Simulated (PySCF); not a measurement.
# C6H14S2 (propyl disulfide): levels of theory compared

We compute a comparison of 4 runs (B3LYP/def2-SVP, BHLYP/def2-SVP, M06-2X/def2-SVP, PBE0/def2-SVP) of C6H14S2 (propyl disulfide). The job is set up through a Python script.

Program for the calculation: PySCF 2.14.0.

## (1) The structure to begin with

The species is C6H14S2 (22 atoms), meant as a singlet with charge 0. As SMILES, `CCCSSCCC`. Geometry: relaxed at PBE0-D4/def2-TZVP. This is one conformer, not always the lowest.

Some bond lengths: C1–C2 1.520 Å, C2–C3 1.518 Å, C3–S4 1.816 Å, S4–S5 2.028 Å, S5–C6 1.814 Å, C6–C7 1.515 Å, C7–C8 1.520 Å, C1–H9 1.093 Å, C1–H10 1.093 Å, C1–H11 1.092 Å, C2–H12 1.095 Å, C2–H13 1.095 Å, C3–H14 1.093 Å, C3–H15 1.092 Å, C6–H16 1.096 Å, C6–H17 1.093 Å. Some angles: C1–C2–C3 111.8°, C2–C3–S4 109.2°, C3–S4–S5 103.3°, S4–S5–C6 103.7°, S5–C6–C7 114.4°, C6–C7–C8 112.1°, C1–C2–H12 109.9°, C1–C2–H13 109.9°, C3–C2–H12 109.4°, C3–C2–H13 109.3°.

## (2) A single-point energy at B3LYP/def2-SVP (run 1)

Contents of run.py:

```python
from pyscf import gto, dft

molecule = gto.Mole()
molecule.atom = '''
C   -1.483940  -3.638660   0.779260
C   -1.855180  -2.264800   0.245420
C   -1.065940  -1.161950   0.928340
S   -1.563530   0.443660   0.240970
S   -0.482990   1.771020   1.328800
C    1.087510   1.886730   0.429290
C    0.978060   2.520990  -0.941970
C    2.318600   2.573940  -1.656190
H   -1.679550  -3.711280   1.852260
H   -0.423510  -3.851510   0.620010
H   -2.059090  -4.422500   0.281910
H   -1.677240  -2.224180  -0.834160
H   -2.925440  -2.085230   0.389510
H    0.006330  -1.300350   0.769900
H   -1.256700  -1.148850   2.003490
H    1.722160   2.486510   1.091660
H    1.534600   0.890570   0.372490
H    0.260050   1.947590  -1.535850
H    0.562190   3.527450  -0.836540
H    3.050250   3.156980  -1.089770
H    2.732210   1.571320  -1.796300
H    2.221180   3.032590  -2.642540
'''
molecule.charge = 0
molecule.spin = 0
molecule.verbose = 3
molecule.max_memory = 1860
molecule.basis = 'def2-svp'
molecule.build()

mf = dft.RKS(molecule, xc='b3lyp')
mf.conv_tol = 1e-10
mf.grids.level = 5
mf.kernel()
if not mf.converged:
    mf = mf.newton().run(mf.mo_coeff, mf.mo_occ)

etot = mf.e_tot
print('E = %.10f Eh' % etot)
```

Run with:

```bash
$ OMP_NUM_THREADS=1 python run.py
```

What it wrote:

```text
converged SCF energy = -1033.0734920335
E = -1033.0734920335 Eh
```

Run time: 2 min. Hardware: 1 thread of Intel Xeon at 2.70GHz, shared host; peak memory 1.8 GiB.

## (3) A single-point energy at BHLYP/def2-SVP (run 2)

Contents of job.py:

```python
from pyscf import gto, dft

molecule = gto.Mole()
molecule.atom = [
    ('C', (-1.483940, -3.638660, 0.779260)),
    ('C', (-1.855180, -2.264800, 0.245420)),
    ('C', (-1.065940, -1.161950, 0.928340)),
    ('S', (-1.563530, 0.443660, 0.240970)),
    ('S', (-0.482990, 1.771020, 1.328800)),
    ('C', (1.087510, 1.886730, 0.429290)),
    ('C', (0.978060, 2.520990, -0.941970)),
    ('C', (2.318600, 2.573940, -1.656190)),
    ('H', (-1.679550, -3.711280, 1.852260)),
    ('H', (-0.423510, -3.851510, 0.620010)),
    ('H', (-2.059090, -4.422500, 0.281910)),
    ('H', (-1.677240, -2.224180, -0.834160)),
    ('H', (-2.925440, -2.085230, 0.389510)),
    ('H', (0.006330, -1.300350, 0.769900)),
    ('H', (-1.256700, -1.148850, 2.003490)),
    ('H', (1.722160, 2.486510, 1.091660)),
    ('H', (1.534600, 0.890570, 0.372490)),
    ('H', (0.260050, 1.947590, -1.535850)),
    ('H', (0.562190, 3.527450, -0.836540)),
    ('H', (3.050250, 3.156980, -1.089770)),
    ('H', (2.732210, 1.571320, -1.796300)),
    ('H', (2.221180, 3.032590, -2.642540)),
]
molecule.max_memory = 1860
molecule.verbose = 4
molecule.basis = 'def2-svp'
molecule.build()

myscf = dft.RKS(molecule)
myscf.xc = 'bhandhlyp'
myscf.conv_tol = 1e-10
myscf.grids.level = 5
myscf.kernel()
if not myscf.converged:
    myscf = myscf.newton().run(myscf.mo_coeff, myscf.mo_occ)

etot = myscf.e_tot
print(f'total energy: {etot:.8f} hartree')
```

Run with:

```bash
$ OMP_NUM_THREADS=1 python job.py
```

What it wrote:

```text
PySCF version 2.14.0

[... 90 lines left out ...]
converged SCF energy = -1032.87336036655
total energy: -1032.87336037 hartree
```

It took 1.9 min on 1 thread of Intel Xeon at 2.70GHz, shared host; peak memory 1.8 GiB.

## (4) A single-point energy at M06-2X/def2-SVP (run 3)

Contents of run.py:

```python
from pyscf import gto, dft

mol = gto.M(
    atom='''
C     -1.483940    -3.638660     0.779260
C     -1.855180    -2.264800     0.245420
C     -1.065940    -1.161950     0.928340
S     -1.563530     0.443660     0.240970
S     -0.482990     1.771020     1.328800
C      1.087510     1.886730     0.429290
C      0.978060     2.520990    -0.941970
C      2.318600     2.573940    -1.656190
H     -1.679550    -3.711280     1.852260
H     -0.423510    -3.851510     0.620010
H     -2.059090    -4.422500     0.281910
H     -1.677240    -2.224180    -0.834160
H     -2.925440    -2.085230     0.389510
H      0.006330    -1.300350     0.769900
H     -1.256700    -1.148850     2.003490
H      1.722160     2.486510     1.091660
H      1.534600     0.890570     0.372490
H      0.260050     1.947590    -1.535850
H      0.562190     3.527450    -0.836540
H      3.050250     3.156980    -1.089770
H      2.732210     1.571320    -1.796300
H      2.221180     3.032590    -2.642540
''',
    verbose=4,
    basis='def2-svp',
    max_memory=1860,
)

myscf = dft.RKS(mol, xc='m06-2x')
myscf.grids.level = 5
myscf.conv_tol = 1e-10
myscf.kernel()
if not myscf.converged:
    myscf = myscf.newton().run(myscf.mo_coeff, myscf.mo_occ)

etot = myscf.e_tot
print(f'total energy: {etot:.8f} hartree')
```

Run with:

```bash
$ OMP_NUM_THREADS=1 python run.py
```

What it wrote:

```text
PySCF version 2.14.0

[... 91 lines left out ...]
converged SCF energy = -1032.87072205465
total energy: -1032.87072205 hartree
```

Run time: 3.4 min. Hardware: 1 thread of Intel Xeon at 2.70GHz, shared host; peak memory 1.8 GiB.

## (5) A single-point energy at PBE0/def2-SVP (run 4)

Contents of input.py:

```python
from pyscf import gto, dft

mol = gto.M(
    atom='''
C     -2.804240    -6.876071     1.472588
C     -3.505782    -4.279852     0.463777
C     -2.014335    -2.195767     1.754308
S     -2.954643     0.838396     0.455367
S     -0.912719     3.346743     2.511068
C      2.055096     3.565403     0.811241
C      1.848266     4.763981    -1.780065
C      4.381519     4.864042    -3.129746
H     -3.173890    -7.013303     3.500264
H     -0.800318    -7.278299     1.171649
H     -3.891116    -8.357314     0.532733
H     -3.169524    -4.203091    -1.576334
H     -5.528280    -3.940514     0.736067
H      0.011962    -2.457305     1.454900
H     -2.374819    -2.171012     3.786047
H      3.254411     4.698823     2.062938
H      2.899974     1.682933     0.703904
H      0.491423     3.680412    -2.902336
H      1.062385     6.665914    -1.580831
H      5.764137     5.965828    -2.059367
H      5.163129     2.969364    -3.394515
H      4.197422     5.730765    -4.993677
''',
    spin=0,
    unit='bohr',
    basis='def2-svp',
    charge=0,
    verbose=4,
    max_memory=1860,
)

mf = dft.RKS(mol)
mf.xc = 'pbe0'
mf.conv_tol = 1e-10
mf.grids.level = 5
mf.kernel()
if not mf.converged:
    mf = mf.newton().run(mf.mo_coeff, mf.mo_occ)

energy = mf.e_tot
print('E = %.10f Eh' % energy)
```

Run with:

```bash
$ OMP_NUM_THREADS=1 python input.py
```

What it wrote:

```text
PySCF version 2.14.0

[... 91 lines left out ...]
converged SCF energy = -1032.47351889884
E = -1032.4735188988 Eh
```

It took 1.9 min on 1 thread of Intel Xeon at 2.70GHz, shared host; peak memory 1.8 GiB.

## (6) Overview of the runs

```tsv
run	level	energy (Eh)	dipole moment (D)	HOMO energy (eV)	LUMO energy (eV)	wall time
1	B3LYP/def2-SVP	-1033.073492	2.00	-6.25	0.08	2 min
2	BHLYP/def2-SVP	-1032.873360	2.11	-7.59	1.46	1.9 min
3	M06-2X/def2-SVP	-1032.870722	2.14	-7.67	1.21	3.4 min
4	PBE0/def2-SVP	-1032.473519	2.17	-6.54	0.23	1.9 min
```

## (7) Summary of results

```
            quantity           value
 run 4: total energy  -1032.47352 Eh
run 4: dipole moment          2.17 D
  run 4: HOMO energy        -6.54 eV
  run 4: LUMO energy         0.23 eV
run 4: HOMO–LUMO gap         6.77 eV
```

In words: The dipole moment (its size) runs from 2.00 D (B3LYP/def2-SVP) to 2.17 D (PBE0/def2-SVP). The HOMO–LUMO gap runs from 6.33 eV (B3LYP/def2-SVP) to 9.05 eV (BHLYP/def2-SVP). Totals of different functionals can't be ranked against each other. All runs together took 9.1 min, the longest 3.4 min.
